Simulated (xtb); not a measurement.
# CH5BF2Si (SMILES FB[SiH2]CF): GFN2-xTB

Wanted: a structure relaxation of CH5BF2Si. 

Program for the calculation: xtb 6.7.1.

2 further runs of the same task are left out: 2 set aside as unsound or not needed.

## 1. The system as given

CH5BF2Si: 10 atoms, total charge 0, spin state singlet. As SMILES, `FB[SiH2]CF`. All atoms were displaced at random from a relaxed shape. The run starts from this shape.

Bond lengths: F1–B2 1.184 Å, B2–Si3 1.941 Å, Si3–C4 1.954 Å, C4–F5 1.284 Å, B2–H6 1.147 Å, Si3–H7 1.579 Å, Si3–H8 1.531 Å, C4–H9 1.140 Å, C4–H10 1.074 Å. Some angles: F1–B2–Si3 122.8°, B2–Si3–C4 112.7°, Si3–C4–F5 110.4°, F1–B2–H6 110.5°, Si3–B2–H6 125.9°, B2–Si3–H7 116.4°, B2–Si3–H8 111.0°, C4–Si3–H7 99.4°, C4–Si3–H8 108.7°, Si3–C4–H9 104.4°.

## 2. A geometry optimisation at GFN2-xTB

File input.inp:

```
$opt
   hessian=lindh
$end
```

File coord:

```
$coord
     -2.431397220989      3.595657486370      1.045453183927  f
     -1.474742267658      2.051864626119      2.351707470313  b
      0.371236697183     -0.820670261402      1.010247586225  si
      0.565576131839     -0.797048684845     -2.676324624001  c
      1.754062686139     -2.756278936334     -3.472069397820  f
     -1.509097488604      2.684979569652      4.424472467370  h
      3.281547209935     -0.947017350095      1.652433215157  h
     -0.825148912318     -3.313351300613      1.861701486198  h
     -1.486496364153     -0.895994744730     -3.322138527092  h
      1.444997978456      0.932919993205     -3.268886044900  h
$end
```

On the command line:

```sh
$ xtb -c 0 --input input.inp -o normal --gfn2 -- coord > xtb.out
```

Standard output:

```text
* xtb version 6.7.1
   ID    Z sym.   atoms
    1    9 f      1, 5
    2    5 b      2
    3   14 si     3
    4    6 c      4
    5    1 h      6-10

           -------------------------------------------------
          |                Calculation Setup                |
           -------------------------------------------------

          program call               : xtb -c 0 --input input.inp -o normal --gfn2 -- coord
          coordinate file            : coord
          omp threads                :                     1

           -------------------------------------------------
          |                 G F N 2 - x T B                 |
           -------------------------------------------------

      * Hamiltonian:
        H0-scaling (s, p, d)           1.850000    2.230000    2.230000
        zeta-weighting                 0.500000
      * Dispersion:
        s8                             2.700000
        a1                             0.520000
        a2                             5.000000
        s9                             5.000000
      * Repulsion:
        kExp                           1.500000    1.000000
        rExp                           1.000000
      * Coulomb:
        alpha                          2.000000
        third order                    shell-resolved
        anisotropic                    true
        a3                             3.000000
        a5                             4.000000
        cn-shift                       1.200000
        cn-exp                         4.000000
        max-rad                        5.000000

          ...................................................
          :                      SETUP                      :
          :.................................................:
          :  # basis functions                  31          :
          :  # atomic orbitals                  30          :
          :  # shells                           16          :
          :  # electrons                        30          :
          :  max. iterations                   250          :
          :  Hamiltonian                  GFN2-xTB          :
          :  restarted?                      false          :
          :  GBSA solvation                  false          :
          :  PC potential                    false          :
          :  electronic temp.          300.0000000     K    :
          :  accuracy                    1.0000000          :
          :  -> integral cutoff          0.2500000E+02      :
          :  -> integral neglect         0.1000000E-07      :
          :  -> SCF convergence          0.1000000E-05 Eh   :
          :  -> wf. convergence          0.1000000E-03 e    :
          :  Broyden damping             0.4000000          :
          :  net charge                          0          :
          :  unpaired electrons                  0          :
          ...................................................

 iter      E             dE          RMSdq      gap      omega  full diag
   1    -17.1060321 -0.171060E+02  0.867E+00    3.71       0.0  T
   2    -17.2241922 -0.118160E+00  0.597E+00    2.64       1.0  T
   3    -17.2312787 -0.708652E-02  0.340E+00    3.04       1.0  T
[... 9 lines of this table left out ...]
  13    -17.2368552 -0.790443E-10  0.106E-04    3.00     299.4  T

   *** convergence criteria satisfied after 13 iterations ***

         #    Occupation            Energy/Eh            Energy/eV
      -------------------------------------------------------------
         1        2.0000           -0.8590151             -23.3750
       ...           ...                  ...                  ...
         9        2.0000           -0.5351708             -14.5627
        10        2.0000           -0.5080959             -13.8260
        11        2.0000           -0.4818711             -13.1124
[... 8 lines of this table left out ...]
        20                         -0.0926412              -2.5209
       ...                                ...                  ...
        30                          0.9462882              25.7498
      -------------------------------------------------------------
                  HL-Gap            0.1101723 Eh            2.9979 eV
             Fermi-level           -0.3270758 Eh           -8.9002 eV

 SCC (total)                   0 d,  0 h,  0 min,  0.008 sec
 SCC setup                      ...        0 min,  0.000 sec (  1.832%)
 Dispersion                     ...        0 min,  0.000 sec (  0.574%)
 classical contributions        ...        0 min,  0.000 sec (  0.225%)
 integral evaluation            ...        0 min,  0.001 sec ( 15.504%)
 iterations                     ...        0 min,  0.004 sec ( 54.522%)
 molecular gradient             ...        0 min,  0.002 sec ( 25.319%)
 printout                       ...        0 min,  0.000 sec (  1.264%)

[... 3 lines left out ...]
         :: total energy             -17.097825693815 Eh    ::
[... 39 lines left out ...]
          :   energy convergence         0.5000000E-05 Eh   :
          :   grad. convergence          0.1000000E-02 Eh/α :
[... 26 lines left out ...]
 * total energy  :   -17.0978257 Eh     change       -0.4709833E-10 Eh
[... 16 lines left out ...]
 * total energy  :   -17.1282167 Eh     change       -0.3039096E-01 Eh
[... 16 lines left out ...]
 * total energy  :   -17.1325547 Eh     change       -0.4338087E-02 Eh
[... 16 lines left out ...]
 * total energy  :   -17.1329980 Eh     change       -0.4432552E-03 Eh
[... 16 lines left out ...]
 * total energy  :   -17.1330572 Eh     change       -0.5924361E-04 Eh
[... 16 lines left out ...]
 * total energy  :   -17.1331405 Eh     change       -0.8326650E-04 Eh
[... 18 lines left out ...]
 * total energy  :   -17.1331485 Eh     change       -0.7979098E-05 Eh
[... 18 lines left out ...]
 * total energy  :   -17.1331528 Eh     change       -0.4318320E-05 Eh
[... 17 lines left out ...]
 * total energy  :   -17.1331554 Eh     change       -0.2599121E-05 Eh
[... 17 lines left out ...]
 * total energy  :   -17.1331598 Eh     change       -0.4395212E-05 Eh
[... 4 lines left out ...]
   *** GEOMETRY OPTIMIZATION CONVERGED AFTER 10 ITERATIONS ***
[... 2 lines left out ...]
 total energy gain   :        -0.0353341 Eh      -22.1725 kcal/mol
[... 15 lines left out ...]
 final structure:
[... 36 lines left out ...]
          |                Final Singlepoint                |
[... 18 lines left out ...]
          :  -> SCF convergence          0.1000000E-05 Eh   :
          :  -> wf. convergence          0.1000000E-03 e    :
[... 10 lines left out ...]
   *** convergence criteria satisfied after 3 iterations ***
[... 16 lines left out ...]
 SCC (total)                   0 d,  0 h,  0 min,  0.004 sec
 SCC setup                      ...        0 min,  0.000 sec (  1.593%)
 Dispersion                     ...        0 min,  0.000 sec (  0.704%)
 classical contributions        ...        0 min,  0.000 sec (  0.279%)
 integral evaluation            ...        0 min,  0.001 sec ( 22.040%)
 iterations                     ...        0 min,  0.001 sec ( 28.293%)
 molecular gradient             ...        0 min,  0.002 sec ( 43.394%)
 printout                       ...        0 min,  0.000 sec (  3.489%)

         :::::::::::::::::::::::::::::::::::::::::::::::::::::
         ::                     SUMMARY                     ::
         :::::::::::::::::::::::::::::::::::::::::::::::::::::
         :: total energy             -17.133159801103 Eh    ::
         :: gradient norm              0.000845085610 Eh/a0 ::
         :: HOMO-LUMO gap              2.828665521671 eV    ::
         ::.................................................::
         :: SCC energy               -17.234737466486 Eh    ::
         :: -> isotropic ES            0.052985149935 Eh    ::
         :: -> anisotropic ES          0.000213575439 Eh    ::
         :: -> anisotropic XC         -0.005989947644 Eh    ::
         :: -> dispersion             -0.004709469840 Eh    ::
         :: repulsion energy           0.101577665383 Eh    ::
         :: add. restraining           0.000000000000 Eh    ::
         :: total charge              -0.000000000000 e     ::
         :::::::::::::::::::::::::::::::::::::::::::::::::::::

           -------------------------------------------------
          |                Property Printout                |
           -------------------------------------------------

    * Orbital Energies and Occupations

         #    Occupation            Energy/Eh            Energy/eV
      -------------------------------------------------------------
         1        2.0000           -0.8304599             -22.5980
       ...           ...                  ...                  ...
         3        2.0000           -0.7412556             -20.1706
         4        2.0000           -0.5885546             -16.0154
         5        2.0000           -0.5628406             -15.3157
[... 20 lines of this table left out ...]
        26                          0.3558087               9.6820
       ...                                ...                  ...
        30                          0.6912513              18.8099
      -------------------------------------------------------------
                  HL-Gap            0.1039515 Eh            2.8287 eV
             Fermi-level           -0.3435870 Eh           -9.3495 eV

     #   Z          covCN         q      C6AA      α(0)
     1   9 f        0.723    -0.246    11.731     4.045
     2   5 b        2.591     0.295    17.636     7.141
     3  14 si       3.643     0.394   100.248    19.200
[... 6 lines of this table left out ...]
    10   1 h        0.924     0.034     2.525     2.485

 Mol. C6AA /au·bohr⁶  :       1232.655634
 Mol. C8AA /au·bohr⁸  :      38549.888052
 Mol. α(0) /au        :         56.788819

Wiberg/Mayer (AO) data.
largest (>0.10) Wiberg bond orders for each atom

 ---------------------------------------------------------------------------
     #   Z sym  total        # sym  WBO       # sym  WBO       # sym  WBO
 ---------------------------------------------------------------------------
     1   9 f    1.213 --     2 b    1.192
     2   5 b    3.165 --     1 f    1.192     6 h    0.980     3 si   0.868
     3  14 si   3.546 --     7 h    0.897     8 h    0.895     2 b    0.868
                             4 c    0.864
     4   6 c    3.850 --    10 h    0.980     9 h    0.980     5 f    0.942
                             3 si   0.864
     5   9 f    0.986 --     4 c    0.942
     6   1 h    0.992 --     2 b    0.980
     7   1 h    0.995 --     3 si   0.897
     8   1 h    0.995 --     3 si   0.895
     9   1 h    0.999 --     4 c    0.980
    10   1 h    0.999 --     4 c    0.980
 ---------------------------------------------------------------------------

Topologies differ in total number of bonds
Writing topology from bond orders to xtbtopo.mol

molecular dipole:
                 x           y           z       tot (Debye)
 q only:       -0.126       0.242       0.986
   full:       -0.407       0.686       0.717       2.726
molecular quadrupole (traceless):
                xx          xy          yy          xz          yz          zz
 q only:        1.543       4.774      -2.525       2.683      -4.393       0.982
  q+dip:        2.164       6.220      -3.301       2.590      -4.206       1.137
   full:        2.260       6.346      -3.253       2.241      -3.990       0.993

           -------------------------------------------------
          |                Geometry Summary                 |
           -------------------------------------------------

      molecular mass/u    :       93.9437727
   center of mass at/Å    :       -0.0575508       0.0237690      -0.1368199
  moments of inertia/u·Å² :        0.6090370E+02   0.2808208E+03   0.3328705E+03
rotational constants/cm⁻¹ :        0.2767916E+00   0.6002985E-01   0.5064321E-01

 * 9 selected distances

     #   Z          #   Z                                           value/Å
     1   9 f        2   5 b                                       1.3147933
     2   5 b        3  14 si                                      1.9802688 (max)
     3  14 si       4   6 c                                       1.9261612
     4   6 c        5   9 f                                       1.3810583
     2   5 b        6   1 h                                       1.1784365
     3  14 si       7   1 h                                       1.4709407
     3  14 si       8   1 h                                       1.4719801
     4   6 c        9   1 h                                       1.0939874 (min)
     4   6 c       10   1 h                                       1.0944906

 * 7 distinct bonds (by element types)

   Z      Z             #   av. dist./Å        max./Å        min./Å
   1 H    5 B           1     1.1784365     1.1784365     1.1784365
   1 H    6 C           2     1.0942390     1.0944906     1.0939874
   5 B    9 F           1     1.3147933     1.3147933     1.3147933
   6 C    9 F           1     1.3810583     1.3810583     1.3810583
   1 H   14 Si          2     1.4714604     1.4719801     1.4709407
   5 B   14 Si          1     1.9802688     1.9802688     1.9802688
   6 C   14 Si          1     1.9261612     1.9261612     1.9261612

optimized geometry written to: xtbopt.coord

           -------------------------------------------------
          | TOTAL ENERGY              -17.133159801103 Eh   |
          | GRADIENT NORM               0.000845085610 Eh/α |
          | HOMO-LUMO GAP               2.828665521671 eV   |
           -------------------------------------------------

------------------------------------------------------------------------
------------------------------------------------------------------------
 total:
 * wall-time:     0 d,  0 h,  0 min,  0.074 sec
 *  cpu-time:     0 d,  0 h,  0 min,  0.070 sec
 * ratio c/w:     0.946 speedup
 SCF:
 * wall-time:     0 d,  0 h,  0 min,  0.008 sec
 *  cpu-time:     0 d,  0 h,  0 min,  0.007 sec
 * ratio c/w:     0.857 speedup
 ANC optimizer:
 * wall-time:     0 d,  0 h,  0 min,  0.053 sec
 *  cpu-time:     0 d,  0 h,  0 min,  0.052 sec
 * ratio c/w:     0.983 speedup
```

Standard error:

```text
normal termination of xtb
```

It took 0.1 s on 1 thread of Intel Xeon at 2.70GHz, shared host.

The path in brief:

```tsv
step	energy from the first frame kept (eV)
0	0.0000
1	-0.8270
2	-0.9450
3	-0.9571
4	-0.9587
5	-0.9610
6	-0.9612
7	-0.9613
8	-0.9614
9	-0.9615
```

After the run. Bond lengths: F1–B2 1.315 Å, B2–Si3 1.980 Å, Si3–C4 1.926 Å, C4–F5 1.381 Å, B2–H6 1.178 Å, Si3–H7 1.471 Å, Si3–H8 1.472 Å, C4–H9 1.094 Å, C4–H10 1.094 Å. Some angles: F1–B2–Si3 120.4°, B2–Si3–C4 110.5°, Si3–C4–F5 110.4°, F1–B2–H6 114.2°, Si3–B2–H6 125.4°, B2–Si3–H7 114.5°, B2–Si3–H8 113.8°, C4–Si3–H7 105.7°, C4–Si3–H8 105.6°, Si3–C4–H9 112.8°.

## 3. What came out

Level: GFN2-xTB.

| quantity | value |
| --- | --- |
| total energy at the end | -17.13316 Eh |
| dipole moment | 2.73 D |
| HOMO energy | -10.76 eV |
| LUMO energy | -7.94 eV |
| HOMO–LUMO gap | 2.83 eV |
| dispersion energy | -12.36 kJ/mol |
| mean polarisability (D4 model) | 56.8 bohr³ |

What this shows: At the final geometry: Bond lengths: F1–B2 1.315 Å, B2–Si3 1.980 Å, Si3–C4 1.926 Å, C4–F5 1.381 Å, B2–H6 1.178 Å, Si3–H7 1.471 Å, Si3–H8 1.472 Å, C4–H9 1.094 Å, C4–H10 1.094 Å. Some angles: F1–B2–Si3 120.4°, B2–Si3–C4 110.5°, Si3–C4–F5 110.4°, F1–B2–H6 114.2°, Si3–B2–H6 125.4°, B2–Si3–H7 114.5°, B2–Si3–H8 113.8°, C4–Si3–H7 105.7°, C4–Si3–H8 105.6°, Si3–C4–H9 112.8°. The optimisation took 10 steps and changed the energy by -0.961 eV.
